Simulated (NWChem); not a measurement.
Species: norbornadiene (C7H8); SMILES C1=CC2C=CC1C2

```xyz
15

C     -0.6683    -1.2369     0.5158
C      0.6683    -1.2369     0.5158
C      1.1162     0.0000    -0.2750
C      0.6683     1.2369     0.5158
C     -0.6683     1.2369     0.5158
C     -1.1162     0.0000    -0.2750
C      0.0000     0.0000    -1.3480
H     -1.3404    -1.9313     1.0218
H      1.3404    -1.9313     1.0218
H      2.1584     0.0000    -0.6203
H      1.3404     1.9313     1.0218
H     -1.3404     1.9313     1.0218
H     -2.1584     0.0000    -0.6203
H      0.0000     0.9054    -1.9740
H      0.0000    -0.9054    -1.9740
```
Atoms are numbered in this order, from 1.

Results from NWChem. Coordinates come from a PBE0/def2-SVP optimisation. Level: M05-2X/def2-SVP with COSMO at NWChem's default radii, gas-phase geometry; rows give the dielectric constant.

| dielectric constant | electrostatic solvation energy (kcal/mol) | dipole in solution (D) |
|---|---|---|
| 4.8 | -1.7 | 0.05 |
| 7.6 | -1.8 | 0.06 |
| 20.7 | -2.0 | 0.07 |
| 25.0 | -2.1 | 0.07 |
| 78.4 | -2.1 | 0.07 |
